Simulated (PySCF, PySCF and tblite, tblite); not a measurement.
# C₆H₈FN: a scan of ring puckering, part 2 of 4

PySCF and tblite. Atoms count from 0. Earlier steps stand in the parts before.

## 9. Shieldings, coordinate held at 7.3: BHandHLYP/pcSseg-1

The job: settings as JSON, then the geometry in Å.

```
{"job": {"kind": "nmr", "xc": "BHandHLYP", "basis": "pcSseg-1", "every": 1, "pop": false}, "charge": 0, "multiplicity": 1}
C      2.329551    -0.500333    -1.032358
N      1.259565    -0.665273    -0.404877
C      0.607264     0.440853     0.204287
C      0.224241     0.264625     1.659483
C     -1.070696     0.490732     1.466979
C     -0.943166     0.517197    -0.034692
C     -1.562898    -0.637073    -0.790326
F     -1.329953     1.708047    -0.628523
H      2.829719     0.466625    -1.161573
H      2.798707    -1.363588    -1.480577
H      1.096448     1.407413     0.004477
H      0.840592     0.068389     2.515926
H     -1.931212     0.568885     2.103096
H     -1.189724    -1.572500    -0.387571
H     -2.645457    -0.596998    -0.694950
H     -1.294709    -0.568669    -1.841813
```

What it wrote:

```text
coarse grid: 13624 points
cycle   1  E = -387.5805158508  dE =  1.464e+00  |g| = 5.770e-01  |ddm| = 3.601e+00
cycle   2  E = -387.5952420171  dE = -1.473e-02  |g| = 5.975e-01  |ddm| = 8.673e-01
cycle   3  E = -387.6515429050  dE = -5.630e-02  |g| = 6.426e-02  |ddm| = 4.280e-01
cycle   4  E = -387.6522200108  dE = -6.771e-04  |g| = 3.625e-02  |ddm| = 6.682e-02
cycle   5  E = -387.6524904789  dE = -2.705e-04  |g| = 1.033e-02  |ddm| = 3.578e-02
cycle   6  E = -387.6525133974  dE = -2.292e-05  |g| = 3.277e-03  |ddm| = 1.056e-02
cycle   7  E = -387.6525158649  dE = -2.468e-06  |g| = 5.619e-04  |ddm| = 3.329e-03
final grid: 132824 points
cycle   8  E = -387.6980610430  dE = -2.049e-05  |g| = 4.029e-03  |ddm| = 1.963e-02
cycle   9  E = -387.6980611350  dE = -9.195e-08  |g| = 4.274e-03  |ddm| = 6.832e-03
cycle  10  E = -387.6980644406  dE = -3.306e-06  |g| = 4.913e-04  |ddm| = 3.257e-03
cycle  11  E = -387.6980644826  dE = -4.198e-08  |g| = 1.588e-04  |ddm| = 4.501e-04
cycle  12  E = -387.6980644872  dE = -4.635e-09  |g| = 7.705e-05  |ddm| = 1.499e-04
cycle  13  E = -387.6980644884  dE = -1.200e-09  |g| = 7.493e-06  |ddm| = 6.472e-05
cycle  14  E = -387.6980644884  dE = -1.580e-11  |g| = 3.413e-06  |ddm| = 1.182e-05
converged SCF energy = -387.6980644884

GIAO shielding tensors (ppm)
atom      isotropic    diamagn.    paramagn.     s11        s22        s33       span
  0 C       29.736     252.377    -222.642    -76.218     44.602    120.822    197.040
  1 N     -152.231     328.569    -480.800   -535.002   -177.863    256.172    791.174
  2 C      106.145     248.545    -142.400     84.273    101.308    132.856     48.583
  3 C       35.263     253.866    -218.603    -91.072     42.111    154.749    245.821
  4 C       34.562     256.367    -221.805    -83.030     40.872    145.843    228.872
  5 C       88.904     241.808    -152.904     64.627     71.646    130.439     65.812
  6 C      162.720     247.106     -84.386    144.473    163.341    180.346     35.873
  7 F      350.315     475.869    -125.554    323.848    352.408    374.689     50.842
  8 H       24.198      30.179      -5.981     20.976     24.355     27.262      6.286
  9 H       24.714      29.376      -4.662     23.138     23.803     27.202      4.064
 10 H       27.784      32.207      -4.423     25.753     28.056     29.543      3.790
 11 H       25.458      31.307      -5.848     24.093     25.398     26.883      2.790
 12 H       25.248      31.937      -6.690     24.092     25.614     26.037      1.945
 13 H       30.225      29.817       0.409     26.195     28.814     35.667      9.472
 14 H       30.167      28.722       1.445     26.588     28.220     35.693      9.104
 15 H       30.375      30.082       0.292     26.940     28.288     35.896      8.956
```

It took 35 s on 1 thread of Arm Neoverse N1, shared host; peak memory 0.82 GiB.

Key values: HOMO -8.66 eV, LUMO 0.58 eV; dipole 1.72 D.

## 10. Shieldings, coordinate held at 32.6: BHandHLYP/pcSseg-1

The job: settings as JSON, then the geometry in Å.

```
{"job": {"kind": "nmr", "xc": "BHandHLYP", "basis": "pcSseg-1", "every": 1, "pop": false}, "charge": 0, "multiplicity": 1}
C      2.399818    -0.339169    -1.114634
N      1.336550    -0.629416    -0.520353
C      0.651850     0.354235     0.238120
C      0.053482    -0.042447     1.567054
C     -0.998193     0.766722     1.384175
C     -0.929622     0.520502    -0.092172
C     -1.607705    -0.707516    -0.642357
F     -1.220107     1.597036    -0.922730
H      2.870005     0.650920    -1.088955
H      2.894586    -1.106894    -1.690508
H      1.143326     1.332327     0.256022
H      0.534192    -0.460473     2.432768
H     -1.821404     1.080402     2.000003
H     -1.268386    -1.590830    -0.112663
H     -2.686044    -0.605051    -0.537198
H     -1.360112    -0.804605    -1.696786
```

What it wrote:

```text
coarse grid: 13624 points
cycle   1  E = -387.5483309592  dE =  1.478e+00  |g| = 5.877e-01  |ddm| = 3.565e+00
cycle   2  E = -387.5602301773  dE = -1.190e-02  |g| = 6.249e-01  |ddm| = 8.716e-01
cycle   3  E = -387.6217369129  dE = -6.151e-02  |g| = 6.246e-02  |ddm| = 4.690e-01
cycle   4  E = -387.6223984812  dE = -6.616e-04  |g| = 3.546e-02  |ddm| = 7.429e-02
cycle   5  E = -387.6226594942  dE = -2.610e-04  |g| = 1.066e-02  |ddm| = 3.942e-02
cycle   6  E = -387.6226841879  dE = -2.469e-05  |g| = 3.409e-03  |ddm| = 1.246e-02
cycle   7  E = -387.6226869280  dE = -2.740e-06  |g| = 5.607e-04  |ddm| = 3.565e-03
final grid: 132824 points
cycle   8  E = -387.6683058716  dE = -1.950e-05  |g| = 4.031e-03  |ddm| = 1.640e-02
cycle   9  E = -387.6683060157  dE = -1.441e-07  |g| = 4.240e-03  |ddm| = 7.679e-03
cycle  10  E = -387.6683092686  dE = -3.253e-06  |g| = 4.921e-04  |ddm| = 3.550e-03
cycle  11  E = -387.6683093105  dE = -4.193e-08  |g| = 1.640e-04  |ddm| = 4.908e-04
cycle  12  E = -387.6683093154  dE = -4.838e-09  |g| = 7.969e-05  |ddm| = 1.881e-04
cycle  13  E = -387.6683093167  dE = -1.355e-09  |g| = 9.612e-06  |ddm| = 7.468e-05
cycle  14  E = -387.6683093167  dE = -2.547e-11  |g| = 2.745e-06  |ddm| = 1.434e-05
converged SCF energy = -387.6683093167

GIAO shielding tensors (ppm)
atom      isotropic    diamagn.    paramagn.     s11        s22        s33       span
  0 C       31.428     252.601    -221.173    -75.231     46.342    123.173    198.405
  1 N     -154.138     327.826    -481.964   -537.408   -179.847    254.841    792.249
  2 C      105.474     247.783    -142.309     84.236     97.628    134.557     50.321
  3 C       32.888     254.919    -222.031   -101.217     37.236    162.647    263.864
  4 C       28.786     259.244    -230.458    -93.408     29.998    149.768    243.176
  5 C       91.034     240.379    -149.345     67.045     71.225    134.833     67.788
  6 C      152.581     246.793     -94.211    113.272    164.404    180.068     66.796
  7 F      329.458     475.708    -146.250    287.835    328.653    371.886     84.052
  8 H       24.166      30.242      -6.077     20.834     24.497     27.166      6.333
  9 H       24.710      29.231      -4.521     23.225     23.914     26.992      3.766
 10 H       27.623      32.653      -5.030     24.267     28.162     30.441      6.174
 11 H       25.323      31.499      -6.176     23.548     25.188     27.233      3.685
 12 H       24.963      32.488      -7.525     23.325     25.360     26.204      2.880
 13 H       30.764      29.682       1.082     26.844     29.290     36.157      9.314
 14 H       29.586      28.340       1.246     26.548     27.983     34.228      7.681
 15 H       29.635      29.633       0.002     26.516     27.458     34.931      8.414
```

Wall time 36 s (1 thread of Arm Neoverse N1, shared host); peak memory 0.81 GiB.

This run: HOMO -8.44 eV, LUMO 0.39 eV; dipole 1.71 D.

## 11. Shieldings, coordinate held at -26.7: BHandHLYP/pcSseg-1

The job: settings as JSON, then the geometry in Å.

```
{"job": {"kind": "nmr", "xc": "BHandHLYP", "basis": "pcSseg-1", "every": 1, "pop": false}, "charge": 0, "multiplicity": 1}
C      2.244652    -0.722138    -0.851362
N      1.245837    -0.675256    -0.097653
C      0.615720     0.564970     0.169685
C      0.264130     0.716993     1.634347
C     -0.880529     0.044499     1.495752
C     -0.977217     0.436778     0.041549
C     -1.570752    -0.483582    -0.999431
F     -1.523047     1.697795    -0.094806
H      2.697066     0.148361    -1.339405
H      2.697771    -1.683905    -1.038033
H      1.066024     1.423368    -0.358167
H      0.899074     0.952111     2.469129
H     -1.640996    -0.287221     2.178969
H     -1.137480    -1.472742    -0.887793
H     -2.648940    -0.537681    -0.865455
H     -1.359075    -0.106608    -1.997541
```

What it wrote:

```text
coarse grid: 13624 points
cycle   1  E = -387.5561901240  dE =  1.479e+00  |g| = 5.719e-01  |ddm| = 3.550e+00
cycle   2  E = -387.5718440639  dE = -1.565e-02  |g| = 5.851e-01  |ddm| = 8.347e-01
cycle   3  E = -387.6259117759  dE = -5.407e-02  |g| = 6.303e-02  |ddm| = 4.276e-01
cycle   4  E = -387.6265860680  dE = -6.743e-04  |g| = 3.389e-02  |ddm| = 6.428e-02
cycle   5  E = -387.6268192001  dE = -2.331e-04  |g| = 9.904e-03  |ddm| = 3.134e-02
cycle   6  E = -387.6268399407  dE = -2.074e-05  |g| = 3.249e-03  |ddm| = 1.227e-02
cycle   7  E = -387.6268423254  dE = -2.385e-06  |g| = 5.485e-04  |ddm| = 3.194e-03
final grid: 132824 points
cycle   8  E = -387.6729316253  dE = -1.905e-05  |g| = 3.914e-03  |ddm| = 1.474e-02
cycle   9  E = -387.6729318058  dE = -1.805e-07  |g| = 4.086e-03  |ddm| = 8.105e-03
cycle  10  E = -387.6729348784  dE = -3.073e-06  |g| = 5.243e-04  |ddm| = 3.873e-03
cycle  11  E = -387.6729349277  dE = -4.928e-08  |g| = 1.632e-04  |ddm| = 4.719e-04
cycle  12  E = -387.6729349326  dE = -4.921e-09  |g| = 7.405e-05  |ddm| = 1.532e-04
cycle  13  E = -387.6729349337  dE = -1.087e-09  |g| = 7.625e-06  |ddm| = 6.691e-05
cycle  14  E = -387.6729349337  dE = -1.864e-11  |g| = 2.192e-06  |ddm| = 1.210e-05
converged SCF energy = -387.6729349337

GIAO shielding tensors (ppm)
atom      isotropic    diamagn.    paramagn.     s11        s22        s33       span
  0 C       28.920     252.717    -223.798    -82.041     45.181    123.619    205.660
  1 N     -166.403     328.000    -494.404   -533.067   -176.171    210.028    743.095
  2 C      103.907     245.893    -141.987     77.686     95.822    138.211     60.525
  3 C       19.743     256.681    -236.938   -117.646     23.250    153.625    271.271
  4 C       25.160     255.130    -229.970   -101.218     30.092    146.605    247.823
  5 C       86.081     243.165    -157.084     62.934     67.810    127.500     64.566
  6 C      165.530     246.630     -81.100    152.667    161.433    182.491     29.824
  7 F      323.212     476.872    -153.660    216.260    343.972    409.405    193.145
  8 H       24.154      30.415      -6.261     20.732     24.281     27.450      6.718
  9 H       24.703      29.507      -4.803     23.282     23.597     27.230      3.948
 10 H       27.749      32.611      -4.862     26.204     27.090     29.954      3.749
 11 H       24.582      31.933      -7.351     22.337     24.706     26.703      4.365
 12 H       24.892      31.516      -6.625     23.283     25.037     26.355      3.071
 13 H       30.436      29.918       0.518     26.220     29.485     35.603      9.382
 14 H       30.225      28.242       1.983     26.584     28.021     36.069      9.484
 15 H       30.596      29.853       0.743     27.194     28.538     36.056      8.862
```

Run time: 34 s. Hardware: 1 thread of Arm Neoverse N1, shared host; peak memory 0.82 GiB.

Key values: HOMO -8.65 eV, LUMO 0.37 eV; dipole 1.81 D.

## 12. Shieldings, coordinate held at -13.6: BHandHLYP/pcSseg-1

The job: settings as JSON, then the geometry in Å.

```
{"job": {"kind": "nmr", "xc": "BHandHLYP", "basis": "pcSseg-1", "every": 1, "pop": false}, "charge": 0, "multiplicity": 1}
C      2.261586    -0.653908    -0.920331
N      1.234517    -0.680354    -0.205531
C      0.603041     0.531252     0.183831
C      0.286070     0.561847     1.665977
C     -0.985976     0.209184     1.508700
C     -0.965636     0.467414     0.020096
C     -1.554386    -0.542469    -0.937941
F     -1.459109     1.725783    -0.279039
H      2.739689     0.261420    -1.286914
H      2.714262    -1.593506    -1.199713
H      1.068879     1.434162    -0.244991
H      0.947354     0.641897     2.508577
H     -1.806273     0.022558     2.176167
H     -1.124739    -1.517884    -0.731988
H     -2.633983    -0.578582    -0.811752
H     -1.327041    -0.258471    -1.963191
```

What it wrote:

```text
coarse grid: 13624 points
cycle   1  E = -387.5742631315  dE =  1.463e+00  |g| = 5.722e-01  |ddm| = 3.555e+00
cycle   2  E = -387.5899312098  dE = -1.567e-02  |g| = 5.864e-01  |ddm| = 8.558e-01
cycle   3  E = -387.6441107413  dE = -5.418e-02  |g| = 6.354e-02  |ddm| = 4.373e-01
cycle   4  E = -387.6447843816  dE = -6.736e-04  |g| = 3.450e-02  |ddm| = 6.688e-02
cycle   5  E = -387.6450270259  dE = -2.426e-04  |g| = 1.005e-02  |ddm| = 3.220e-02
cycle   6  E = -387.6450485255  dE = -2.150e-05  |g| = 3.245e-03  |ddm| = 1.216e-02
cycle   7  E = -387.6450509158  dE = -2.390e-06  |g| = 5.522e-04  |ddm| = 3.215e-03
final grid: 132824 points
cycle   8  E = -387.6908650727  dE = -1.958e-05  |g| = 3.872e-03  |ddm| = 1.597e-02
cycle   9  E = -387.6908651565  dE = -8.385e-08  |g| = 4.097e-03  |ddm| = 8.143e-03
cycle  10  E = -387.6908682297  dE = -3.073e-06  |g| = 5.078e-04  |ddm| = 3.890e-03
cycle  11  E = -387.6908682761  dE = -4.635e-08  |g| = 1.655e-04  |ddm| = 4.649e-04
cycle  12  E = -387.6908682811  dE = -5.041e-09  |g| = 7.239e-05  |ddm| = 1.523e-04
cycle  13  E = -387.6908682821  dE = -1.035e-09  |g| = 8.089e-06  |ddm| = 6.274e-05
cycle  14  E = -387.6908682821  dE = -1.774e-11  |g| = 2.976e-06  |ddm| = 1.132e-05
converged SCF energy = -387.6908682821

GIAO shielding tensors (ppm)
atom      isotropic    diamagn.    paramagn.     s11        s22        s33       span
  0 C       28.992     252.665    -223.673    -79.725     44.802    121.899    201.624
  1 N     -157.280     328.166    -485.446   -531.639   -176.824    236.624    768.262
  2 C      105.209     246.322    -141.113     80.782     99.831    135.013     54.232
  3 C       26.667     255.245    -228.578   -104.467     32.522    151.947    256.414
  4 C       31.595     255.797    -224.202    -89.829     39.537    145.077    234.906
  5 C       85.979     241.812    -155.832     64.119     67.836    125.982     61.863
  6 C      165.245     247.323     -82.078    153.067    161.022    181.645     28.578
  7 F      345.425     476.316    -130.891    282.940    346.253    407.081    124.141
  8 H       24.194      30.351      -6.157     20.868     24.292     27.423      6.555
  9 H       24.689      29.502      -4.813     23.208     23.604     27.256      4.048
 10 H       27.852      32.466      -4.614     26.074     27.568     29.914      3.840
 11 H       25.040      31.423      -6.383     23.293     25.057     26.769      3.476
 12 H       25.173      31.705      -6.533     23.937     25.330     26.251      2.313
 13 H       30.243      29.927       0.316     25.919     29.373     35.436      9.517
 14 H       30.315      28.625       1.690     26.630     28.147     36.169      9.539
 15 H       30.652      30.134       0.518     27.311     28.471     36.175      8.865
```

Run time: 36 s. Hardware: 1 thread of Arm Neoverse N1, shared host; peak memory 0.82 GiB.

This run: HOMO -8.76 eV, LUMO 0.49 eV; dipole 1.77 D.

## 13. Shieldings, coordinate held at 0.4: BHandHLYP/pcSseg-1

The job: settings as JSON, then the geometry in Å.

```
{"job": {"kind": "nmr", "xc": "BHandHLYP", "basis": "pcSseg-1", "every": 1, "pop": false}, "charge": 0, "multiplicity": 1}
C      2.311329    -0.546258    -1.002183
N      1.255870    -0.674976    -0.342047
C      0.606134     0.466767     0.201369
C      0.256564     0.361570     1.672690
C     -1.057863     0.396388     1.486978
C     -0.949951     0.498108    -0.014705
C     -1.560993    -0.612075    -0.840386
F     -1.367215     1.720457    -0.517059
H      2.800639     0.412519    -1.209713
H      2.779755    -1.435210    -1.398256
H      1.084369     1.420206    -0.077105
H      0.897920     0.257502     2.527685
H     -1.916515     0.393939     2.131073
H     -1.196305    -1.568893    -0.481256
H     -2.644751    -0.571514    -0.756063
H     -1.280717    -0.490196    -1.884034
```

What it wrote:

```text
coarse grid: 13624 points
cycle   1  E = -387.5812743872  dE =  1.455e+00  |g| = 5.750e-01  |ddm| = 3.588e+00
cycle   2  E = -387.5963200624  dE = -1.505e-02  |g| = 5.935e-01  |ddm| = 8.676e-01
cycle   3  E = -387.6518476553  dE = -5.553e-02  |g| = 6.407e-02  |ddm| = 4.328e-01
cycle   4  E = -387.6525237662  dE = -6.761e-04  |g| = 3.573e-02  |ddm| = 6.582e-02
cycle   5  E = -387.6527858011  dE = -2.620e-04  |g| = 1.024e-02  |ddm| = 3.439e-02
cycle   6  E = -387.6528082732  dE = -2.247e-05  |g| = 3.266e-03  |ddm| = 1.095e-02
cycle   7  E = -387.6528107117  dE = -2.438e-06  |g| = 5.603e-04  |ddm| = 3.280e-03
final grid: 132824 points
cycle   8  E = -387.6981563596  dE = -2.050e-05  |g| = 3.969e-03  |ddm| = 1.971e-02
cycle   9  E = -387.6981564261  dE = -6.645e-08  |g| = 4.221e-03  |ddm| = 7.297e-03
cycle  10  E = -387.6981596784  dE = -3.252e-06  |g| = 4.976e-04  |ddm| = 3.496e-03
cycle  11  E = -387.6981597221  dE = -4.369e-08  |g| = 1.605e-04  |ddm| = 4.474e-04
cycle  12  E = -387.6981597269  dE = -4.737e-09  |g| = 7.595e-05  |ddm| = 1.508e-04
cycle  13  E = -387.6981597280  dE = -1.156e-09  |g| = 7.335e-06  |ddm| = 6.326e-05
cycle  14  E = -387.6981597280  dE = -1.251e-11  |g| = 3.270e-06  |ddm| = 1.129e-05
converged SCF energy = -387.6981597280

GIAO shielding tensors (ppm)
atom      isotropic    diamagn.    paramagn.     s11        s22        s33       span
  0 C       29.318     252.457    -223.139    -77.228     44.410    120.772    198.000
  1 N     -152.681     328.480    -481.160   -534.185   -177.225    253.368    787.553
  2 C      105.771     247.743    -141.972     83.144    101.351    132.817     49.673
  3 C       33.282     253.898    -220.616    -93.646     40.189    153.303    246.949
  4 C       34.653     256.005    -221.352    -83.642     42.171    145.432    229.074
  5 C       87.565     241.772    -154.207     64.358     70.270    128.067     63.709
  6 C      164.041     247.253     -83.212    148.994    162.474    180.655     31.661
  7 F      351.609     476.105    -124.495    320.511    348.723    385.594     65.083
  8 H       24.201      30.224      -6.023     20.971     24.339     27.293      6.322
  9 H       24.703      29.405      -4.702     23.156     23.741     27.212      4.056
 10 H       27.818      32.244      -4.426     25.874     27.988     29.592      3.718
 11 H       25.369      31.177      -5.808     23.958     25.320     26.827      2.869
 12 H       25.275      31.833      -6.558     24.161     25.586     26.079      1.918
 13 H       30.198      29.842       0.356     26.137     28.868     35.590      9.453
 14 H       30.245      28.764       1.481     26.608     28.200     35.927      9.319
 15 H       30.505      30.206       0.298     27.052     28.452     36.010      8.958
```

It took 37 s on 1 thread of Arm Neoverse N1, shared host; peak memory 0.82 GiB.

In short: HOMO -8.69 eV, LUMO 0.56 eV; dipole 1.70 D.

## 14. Shieldings, coordinate held at 14: BHandHLYP/pcSseg-1

The job: settings as JSON, then the geometry in Å.

```
{"job": {"kind": "nmr", "xc": "BHandHLYP", "basis": "pcSseg-1", "every": 1, "pop": false}, "charge": 0, "multiplicity": 1}
C      2.351094    -0.454586    -1.060303
N      1.272705    -0.654245    -0.457711
C      0.613430     0.413770     0.208600
C      0.184659     0.171718     1.641225
C     -1.067803     0.574683     1.445194
C     -0.934269     0.527217    -0.053947
C     -1.572982    -0.657691    -0.743737
F     -1.290879     1.687232    -0.725385
H      2.855158     0.516871    -1.122577
H      2.823863    -1.289416    -1.556021
H      1.107237     1.389071     0.080665
H      0.768609    -0.097805     2.500279
H     -1.924908     0.727679     2.072572
H     -1.205778    -1.577241    -0.300303
H     -2.654516    -0.600154    -0.641070
H     -1.313427    -0.641615    -1.799621
```

What it wrote:

```text
coarse grid: 13624 points
cycle   1  E = -387.5772187337  dE =  1.466e+00  |g| = 5.795e-01  |ddm| = 3.592e+00
cycle   2  E = -387.5914023693  dE = -1.418e-02  |g| = 6.035e-01  |ddm| = 8.642e-01
cycle   3  E = -387.6488239955  dE = -5.742e-02  |g| = 6.406e-02  |ddm| = 4.323e-01
cycle   4  E = -387.6494984520  dE = -6.745e-04  |g| = 3.636e-02  |ddm| = 6.882e-02
cycle   5  E = -387.6497711165  dE = -2.727e-04  |g| = 1.041e-02  |ddm| = 3.716e-02
cycle   6  E = -387.6497944231  dE = -2.331e-05  |g| = 3.301e-03  |ddm| = 1.086e-02
cycle   7  E = -387.6497969396  dE = -2.517e-06  |g| = 5.609e-04  |ddm| = 3.383e-03
final grid: 132824 points
cycle   8  E = -387.6954269121  dE = -2.049e-05  |g| = 4.046e-03  |ddm| = 1.828e-02
cycle   9  E = -387.6954270296  dE = -1.175e-07  |g| = 4.279e-03  |ddm| = 6.744e-03
cycle  10  E = -387.6954303219  dE = -3.292e-06  |g| = 4.834e-04  |ddm| = 3.220e-03
cycle  11  E = -387.6954303620  dE = -4.008e-08  |g| = 1.589e-04  |ddm| = 4.560e-04
cycle  12  E = -387.6954303666  dE = -4.628e-09  |g| = 7.713e-05  |ddm| = 1.532e-04
cycle  13  E = -387.6954303678  dE = -1.216e-09  |g| = 7.801e-06  |ddm| = 6.613e-05
cycle  14  E = -387.6954303678  dE = -1.887e-11  |g| = 3.324e-06  |ddm| = 1.222e-05
converged SCF energy = -387.6954303678

GIAO shielding tensors (ppm)
atom      isotropic    diamagn.    paramagn.     s11        s22        s33       span
  0 C       30.088     252.351    -222.263    -75.719     44.791    121.194    196.913
  1 N     -152.596     328.452    -481.048   -536.720   -178.230    257.162    793.882
  2 C      106.220     248.711    -142.492     84.904    100.541    133.214     48.310
  3 C       36.012     254.261    -218.249    -90.744     42.512    156.268    247.012
  4 C       33.461     257.060    -223.599    -84.166     38.127    146.423    230.589
  5 C       89.891     241.645    -151.754     64.870     72.392    132.411     67.541
  6 C      160.603     246.960     -86.357    137.859    163.899    180.051     42.192
  7 F      346.840     475.674    -128.834    318.640    351.375    370.504     51.865
  8 H       24.188      30.162      -5.974     20.955     24.390     27.221      6.266
  9 H       24.710      29.326      -4.616     23.134     23.854     27.143      4.009
 10 H       27.735      32.253      -4.517     25.529     28.047     29.631      4.102
 11 H       25.472      31.454      -5.982     24.077     25.386     26.954      2.877
 12 H       25.172      32.082      -6.911     23.938     25.528     26.050      2.112
 13 H       30.318      29.774       0.544     26.373     28.793     35.788      9.416
 14 H       30.031      28.620       1.411     26.561     28.203     35.329      8.768
 15 H       30.184      29.928       0.257     26.797     28.075     35.681      8.885
```

Wall time 37 s (1 thread of Arm Neoverse N1, shared host); peak memory 0.82 GiB.

In short: HOMO -8.61 eV, LUMO 0.59 eV; dipole 1.73 D.

(Continued in part 3 of 4.)
